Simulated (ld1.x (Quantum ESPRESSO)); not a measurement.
# Lutetium: generating and testing an ultrasoft potential, part 2 of 2

Aim: build the potential from the settings below, then test how well it stands in for the atom: other configurations, scattering, ghost states and the plane-wave cutoff that it needs.

ld1.x (Quantum ESPRESSO) 7.5; PBE, scalar-relativistic. The steps go on from the part before.

## Step 3: Transferability test

Lu.test.in

```
 &input
   title='Lu', zed=71., rel=1, dft='PBE', iswitch=2,
   config='[Xe] 4f14 5d1 6s1.5 6p0'
 /
 &test
   file_pseudo='Lu.UPF', nconf=8,
   configts(1)='4f14 5d1 6s1.5 6p0',
   configts(2)='4f14 5d1 6s2 6p0',
   configts(3)='4f14 5d1 6s1 6p0',
   configts(4)='4f14 5d1 6s0 6p0',
   configts(5)='4f13 5d0 6s0 6p0',
   configts(6)='4f14 5d1 6s0 6p2',
   configts(7)='4f14 5d1.5 6s1.5 6p0',
   configts(8)='4f14 5d0 6s0 6p0'
 /
```

The run is started by

```sh
ld1.x < Lu.test.in > Lu.test.out
```

Lu.test.out, the pseudopotential blocks, each with the warnings that came before it:

```text
     ---------------------- Testing the pseudopotential ----------------------

     Lu
     scalar relativistic calculation

     atomic number is 71.00   valence charge is 17.00
     dft =PBE   lsd =0 sic =0 latt =0  beta=0.20 tr2=1.0E-14
     mesh =1271 r(mesh) = 100.71756 xmin = -7.00 dx = 0.01250

     n l     nl             e AE (Ry)        e PS (Ry)    De AE-PS (Ry)
     4 3     4F   1(14.00)       -0.94012       -0.94012        0.00000
     3 2     5D   1( 1.00)       -0.34207       -0.34207        0.00000
     1 0     6S   1( 1.50)       -0.53911       -0.53911        0.00000
     2 1     6P   1( 0.00)       -0.26269       -0.26269        0.00000

     eps = 1.5E-16  iter =  6

     Etot =  -29126.478068 Ry,  -14563.239034 Ha, -396285.922346 eV
     Etotps =  -380.828084 Ry,    -190.414042 Ha,   -5181.430046 eV

     Ekin =     318.340797 Ry,     159.170399 Ha,    4331.247199 eV
     Encl =    -543.164674 Ry,    -271.582337 Ha,   -7390.131869 eV
     Ehrt =     281.988835 Ry,     140.994417 Ha,    3836.653553 eV
     Ecxc =    -147.011025 Ry,     -73.505512 Ha,   -2000.186888 eV
     (Ecc =     -88.350908 Ry,     -44.175454 Ha,   -1202.075340 eV)
     Epseu=    -290.982018 Ry,    -145.491009 Ha,   -3959.012040 eV

     ---------------------- End of pseudopotential test ----------------------

     Warning: n=4, l=3 expected 0 nodes, found 1
     ---------------------- Testing the pseudopotential ----------------------

     Lu
     scalar relativistic calculation

     atomic number is 71.00   valence charge is 17.00
     dft =PBE   lsd =0 sic =0 latt =0  beta=0.20 tr2=1.0E-14
     mesh =1271 r(mesh) = 100.71756 xmin = -7.00 dx = 0.01250

     n l     nl             e AE (Ry)        e PS (Ry)    De AE-PS (Ry)
     4 3     4F   1(14.00)       -0.70733       -0.70807        0.00074
     3 2     5D   1( 1.00)       -0.12857       -0.12807       -0.00050
     1 0     6S   1( 2.00)       -0.34244       -0.34206       -0.00038
     2 1     6P   1( 0.00)       -0.09884       -0.09877       -0.00007

     eps = 3.5E-15  iter = 11

     Etot =  -29126.697660 Ry,  -14563.348830 Ha, -396288.910042 eV
     Etotps =  -381.047640 Ry,    -190.523820 Ha,   -5184.417251 eV
     dEtot_ae =      -0.219592 Ry
     dEtot_ps =      -0.219556 Ry,   Delta E=      -0.000036 Ry

     Ekin =     318.297387 Ry,     159.148694 Ha,    4330.656571 eV
     Encl =    -547.127471 Ry,    -273.563736 Ha,   -7444.048475 eV
     Ehrt =     285.843088 Ry,     142.921544 Ha,    3889.093337 eV
     Ecxc =    -147.156019 Ry,     -73.578009 Ha,   -2002.159630 eV
     (Ecc =     -88.350908 Ry,     -44.175454 Ha,   -1202.075340 eV)
     Epseu=    -290.904625 Ry,    -145.452312 Ha,   -3957.959054 eV

     ---------------------- End of pseudopotential test ----------------------

     ---------------------- Testing the pseudopotential ----------------------

     Lu
     scalar relativistic calculation

     atomic number is 71.00   valence charge is 17.00
     dft =PBE   lsd =0 sic =0 latt =0  beta=0.20 tr2=1.0E-14
     mesh =1271 r(mesh) = 100.71756 xmin = -7.00 dx = 0.01250

     n l     nl             e AE (Ry)        e PS (Ry)    De AE-PS (Ry)
     4 3     4F   1(14.00)       -1.20018       -1.20110        0.00093
     3 2     5D   1( 1.00)       -0.57837       -0.57985        0.00147
     1 0     6S   1( 1.00)       -0.75043       -0.75147        0.00104
     2 1     6P   1( 0.00)       -0.44222       -0.44262        0.00040

     eps = 5.3E-15  iter =  9

     Etot =  -29126.156336 Ry,  -14563.078168 Ha, -396281.544964 eV
     Etotps =  -380.506008 Ry,    -190.253004 Ha,   -5177.047972 eV
     dEtot_ae =       0.321732 Ry
     dEtot_ps =       0.322076 Ry,   Delta E=      -0.000345 Ry

     Ekin =     318.383260 Ry,     159.191630 Ha,    4331.824930 eV
     Encl =    -538.713129 Ry,    -269.356565 Ha,   -7329.565519 eV
     Ehrt =     277.785435 Ry,     138.892718 Ha,    3779.463388 eV
     Ecxc =    -146.852575 Ry,     -73.426287 Ha,   -1998.031064 eV
     (Ecc =     -88.350908 Ry,     -44.175454 Ha,   -1202.075340 eV)
     Epseu=    -291.108999 Ry,    -145.554500 Ha,   -3960.739708 eV

     ---------------------- End of pseudopotential test ----------------------

     ---------------------- Testing the pseudopotential ----------------------

     Lu
     scalar relativistic calculation

     atomic number is 71.00   valence charge is 17.00
     dft =PBE   lsd =0 sic =0 latt =0  beta=0.20 tr2=1.0E-14
     mesh =1271 r(mesh) = 100.71756 xmin = -7.00 dx = 0.01250

     n l     nl             e AE (Ry)        e PS (Ry)    De AE-PS (Ry)
     4 3     4F   1(14.00)       -1.78679       -1.79552        0.00872  !
     3 2     5D   1( 1.00)       -1.10711       -1.11507        0.00796  !
     1 0     6S   1( 0.00)       -1.21097       -1.21711        0.00615  !
     2 1     6P   1( 0.00)       -0.83773       -0.84029        0.00257

     eps = 7.1E-15  iter =  8

     Etot =  -29125.180370 Ry,  -14562.590185 Ha, -396268.266270 eV
     Etotps =  -379.526466 Ry,    -189.763233 Ha,   -5163.720630 eV
     dEtot_ae =       1.297698 Ry
     dEtot_ps =       1.301618 Ry,   Delta E=      -0.003920 Ry

     Ekin =     318.474192 Ry,     159.237096 Ha,    4333.062127 eV
     Encl =    -528.588400 Ry,    -264.294200 Ha,   -7191.811560 eV
     Ehrt =     268.627681 Ry,     134.313841 Ha,    3654.865795 eV
     Ecxc =    -146.514326 Ry,     -73.257163 Ha,   -1993.428958 eV
     (Ecc =     -88.350908 Ry,     -44.175454 Ha,   -1202.075340 eV)
     Epseu=    -291.525614 Ry,    -145.762807 Ha,   -3966.408035 eV

     ---------------------- End of pseudopotential test ----------------------

     ---------------------- Testing the pseudopotential ----------------------

     Lu
     scalar relativistic calculation

     atomic number is 71.00   valence charge is 17.00
     dft =PBE   lsd =0 sic =0 latt =0  beta=0.20 tr2=1.0E-14
     mesh =1271 r(mesh) = 100.71756 xmin = -7.00 dx = 0.01250

     n l     nl             e AE (Ry)        e PS (Ry)    De AE-PS (Ry)
     4 3     4F   1(13.00)       -4.23056       -4.56987        0.33932  !
     3 2     5D   1( 0.00)       -2.83959       -2.84249        0.00290
     1 0     6S   1( 0.00)       -2.55530       -2.60867        0.05337  !
     2 1     6P   1( 0.00)       -1.98742       -1.94614       -0.04128  !

     eps = 6.2E-15  iter =  7

     Etot =  -29120.279998 Ry,  -14560.139999 Ha, -396201.593307 eV
     Etotps =  -374.433554 Ry,    -187.216777 Ha,   -5094.428028 eV
     dEtot_ae =       6.198070 Ry
     dEtot_ps =       6.394530 Ry,   Delta E=      -0.196460 Ry

     Ekin =     306.240434 Ry,     153.120217 Ha,    4166.613368 eV
     Encl =    -485.668585 Ry,    -242.834292 Ha,   -6607.857725 eV
     Ehrt =     230.045453 Ry,     115.022726 Ha,    3129.927837 eV
     Ecxc =    -143.276042 Ry,     -71.638021 Ha,   -1949.369856 eV
     (Ecc =     -88.350908 Ry,     -44.175454 Ha,   -1202.075340 eV)
     Epseu=    -281.774814 Ry,    -140.887407 Ha,   -3833.741652 eV

     ---------------------- End of pseudopotential test ----------------------

     ---------------------- Testing the pseudopotential ----------------------

     Lu
     scalar relativistic calculation

     atomic number is 71.00   valence charge is 17.00
     dft =PBE   lsd =0 sic =0 latt =0  beta=0.20 tr2=1.0E-14
     mesh =1271 r(mesh) = 100.71756 xmin = -7.00 dx = 0.01250

     n l     nl             e AE (Ry)        e PS (Ry)    De AE-PS (Ry)
     4 3     4F   1(14.00)       -0.91416       -0.93109        0.01692  !
     3 2     5D   1( 1.00)       -0.28283       -0.28998        0.00714  !
     1 0     6S   1( 0.00)       -0.45758       -0.46014        0.00256
     2 1     6P   1( 2.00)       -0.18560       -0.18568        0.00009

     eps = 1.1E-15  iter = 14

     Etot =  -29126.180936 Ry,  -14563.090468 Ha, -396281.879666 eV
     Etotps =  -380.529072 Ry,    -190.264536 Ha,   -5177.361775 eV
     dEtot_ae =       0.297131 Ry
     dEtot_ps =       0.299012 Ry,   Delta E=      -0.001881 Ry

     Ekin =     318.861789 Ry,     159.430894 Ha,    4338.335648 eV
     Encl =    -543.331873 Ry,    -271.665936 Ha,   -7392.406724 eV
     Ehrt =     282.320123 Ry,     141.160061 Ha,    3841.160954 eV
     Ecxc =    -146.980676 Ry,     -73.490338 Ha,   -1999.773972 eV
     (Ecc =     -88.350908 Ry,     -44.175454 Ha,   -1202.075340 eV)
     Epseu=    -291.398435 Ry,    -145.699217 Ha,   -3964.677681 eV

     ---------------------- End of pseudopotential test ----------------------

     ---------------------- Testing the pseudopotential ----------------------

     Lu
     scalar relativistic calculation

     atomic number is 71.00   valence charge is 17.00
     dft =PBE   lsd =0 sic =0 latt =0  beta=0.20 tr2=1.0E-14
     mesh =1271 r(mesh) = 100.71756 xmin = -7.00 dx = 0.01250

     n l     nl             e AE (Ry)        e PS (Ry)    De AE-PS (Ry)
     4 3     4F   1(14.00)       -0.66805       -0.65819       -0.00987  !
     3 2     5D   1( 1.50)       -0.11073       -0.10839       -0.00234
     1 0     6S   1( 1.50)       -0.33227       -0.33234        0.00007
     2 1     6P   1( 0.00)       -0.09651       -0.09741        0.00090

     eps = 2.8E-15  iter = 12

     Etot =  -29126.588831 Ry,  -14563.294415 Ha, -396287.429349 eV
     Etotps =  -380.938031 Ry,    -190.469016 Ha,   -5182.925949 eV
     dEtot_ae =      -0.110763 Ry
     dEtot_ps =      -0.109947 Ry,   Delta E=      -0.000816 Ry

     Ekin =     318.484105 Ry,     159.242052 Ha,    4333.196994 eV
     Encl =    -547.911342 Ry,    -273.955671 Ha,   -7454.713580 eV
     Ehrt =     286.577791 Ry,     143.288896 Ha,    3899.089485 eV
     Ecxc =    -147.210507 Ry,     -73.605254 Ha,   -2002.900983 eV
     (Ecc =     -88.350908 Ry,     -44.175454 Ha,   -1202.075340 eV)
     Epseu=    -290.878078 Ry,    -145.439039 Ha,   -3957.597865 eV

     ---------------------- End of pseudopotential test ----------------------

     ---------------------- Testing the pseudopotential ----------------------

     Lu
     scalar relativistic calculation

     atomic number is 71.00   valence charge is 17.00
     dft =PBE   lsd =0 sic =0 latt =0  beta=0.20 tr2=1.0E-14
     mesh =1271 r(mesh) = 100.71756 xmin = -7.00 dx = 0.01250

     n l     nl             e AE (Ry)        e PS (Ry)    De AE-PS (Ry)
     4 3     4F   1(14.00)       -2.66105       -2.70546        0.04441  !
     3 2     5D   1( 0.00)       -1.84397       -1.86165        0.01768  !
     1 0     6S   1( 0.00)       -1.80314       -1.82071        0.01757  !
     2 1     6P   1( 0.00)       -1.33444       -1.33523        0.00079

     eps = 6.0E-16  iter =  7

     Etot =  -29123.713530 Ry,  -14561.856765 Ha, -396248.308892 eV
     Etotps =  -378.045297 Ry,    -189.022648 Ha,   -5143.568296 eV
     dEtot_ae =       2.764538 Ry
     dEtot_ps =       2.782787 Ry,   Delta E=      -0.018249 Ry

     Ekin =     318.101474 Ry,     159.050737 Ha,    4327.991032 eV
     Encl =    -513.412805 Ry,    -256.706403 Ha,   -6985.337072 eV
     Ehrt =     255.458952 Ry,     127.729476 Ha,    3475.696101 eV
     Ecxc =    -145.837693 Ry,     -72.918847 Ha,   -1984.222902 eV
     (Ecc =     -88.350908 Ry,     -44.175454 Ha,   -1202.075340 eV)
     Epseu=    -292.355224 Ry,    -146.177612 Ha,   -3977.695455 eV

     ---------------------- End of pseudopotential test ----------------------
```

Excitation and ionisation energies from 4f14 5d1 6s1.5 6p0, with the error of the potential. A star marks tests that logged a warning.

```csv
valence configuration,charge,ΔE all-electron (eV),error AE − PS (meV)
4f14 5d1 6s2 6p0 *,0,-2.988,-0.5
4f14 5d1 6s1 6p0,+1,4.377,-4.7
4f14 5d1 6s0 6p0,+2,17.656,-53
4f13 5d0 6s0 6p0,+4,84.329,-2673
4f14 5d1 6s0 6p2,0,4.043,-26
4f14 5d1.5 6s1.5 6p0,0,-1.507,-11
4f14 5d0 6s0 6p0,+3,37.613,-248
```

## Step 4: Does it scatter like the atom?

Taken from the files of the generation run. The phase is arctan(r·u′/u) with u = r·R, unwrapped, with energies in Ry. A pole is an energy at which the radial function vanishes at the test radius. The pseudo phase is shifted by a multiple of π to meet the all-electron one at the reference energy. Levels narrower than the energy grid can be missing from the poles. The last column is the largest difference on the grid between −1 and +1 Ry.

| channel | radius (bohr) | reference (Ry) | poles AE | poles PS | window around the reference with phases within 0.05 rad (Ry) | largest difference near zero (rad) |
| --- | --- | --- | --- | --- | --- | --- |
| s | 4.57 | -0.54 | -0.26, 2.25 | -0.26, 2.25, 3.35 | below 3.0 | 0.008 |
| p | 4.57 | -0.26 | -2.55, 0.33, 3.06 | 0.32, 3.26 | -2.5 to 1.2 | 0.015 |
| d | 4.57 | -0.34 | -0.24, 1.50, 4.54 | -0.24, 1.00, 2.09 | below 0.1 | 0.631 |
| f | 4.57 | -0.94 | -0.93, 1.22, 3.46 | -0.93, 1.22, 3.62 | below 2.0 | 0.001 |

Phases (rad) along the scan:

```csv
E (Ry),d AE,d PS,p AE,p PS
-3.00,1.440,1.440,1.434,-1.708
-2.52,1.427,1.427,-1.717,-1.723
-2.04,1.409,1.409,-1.744,-1.745
-1.56,1.381,1.381,-1.779,-1.780
-1.08,1.330,1.332,-1.848,-1.849
-0.60,1.151,1.156,-2.095,-2.097
-0.12,-1.743,-1.731,-4.274,-4.276
0.36,-2.447,-2.214,-4.724,-4.729
0.84,-4.425,-4.269,-4.882,-4.898
1.32,-4.670,-7.686,-5.286,-5.394
1.80,-4.774,-7.813,-7.410,-7.443
2.28,-4.900,-7.876,-7.728,-7.721
2.76,-5.560,-7.929,-7.818,-7.805
3.24,-7.565,-7.995,-7.872,-7.852
3.72,-7.755,-8.130,-7.925,-7.889
4.20,-7.822,-8.833,-8.005,-7.928
4.68,-7.866,-10.573,-8.290,-7.984
```

## Step 5: Cutoff and ghost test in a Bessel basis

A separate test, outside the generator: the pseudo-atom's Hamiltonian at the reference potential is diagonalised in spherical Bessel functions j_l(qr) that vanish at 20 bohr, with q² up to the cutoff.

Even at 400 Ry an occupied level stays 166 mRy from its reference, so no cutoffs are read; the levels have long settled, so the basis size isn't the cause: the level found isn't the valence state, or the test fails for this file. The basis also finds a p level at -1.04 Ry, below the valence levels, which may be a ghost. The ghost test is not conclusive.

## Step 6: Summary of results

This closing draws on all 2 parts.

| quantity | value |
| --- | --- |
| cutoffs | not determined |
| bound ghosts | not determined |
| largest test error (AE − PS) | -2673 meV, for 4f13 5d0 6s0 6p0 |
| largest phase difference near zero energy, channels read | 0.631 rad |
| lowest eigenvalue of the overlap (Bessel basis) | 0.060 (p) |

What this shows: By total energies transferability is poor: the largest error is 2673 meV on 84.3 eV, for 4f13 5d0 6s0 6p0. That test lies far up in energy; among those under 40 eV, nearer to bonding, the largest error is 248 meV. Even at 400 Ry an occupied level stays 166 mRy from its reference, so no cutoffs are read; the levels have long settled, so the basis size isn't the cause: the level found isn't the valence state, or the test fails for this file. The basis also finds a p level at -1.04 Ry, below the valence levels, which may be a ghost. Ghosts could not be judged. Near zero energy the largest phase difference among the channels read is 0.63 rad, in the d channel. All of this concerns the isolated atom, not yet a solid.

The run behind this needed 2.8 s of wall time on one thread of Arm Neoverse V1. The machine was shared, so the time is rough.
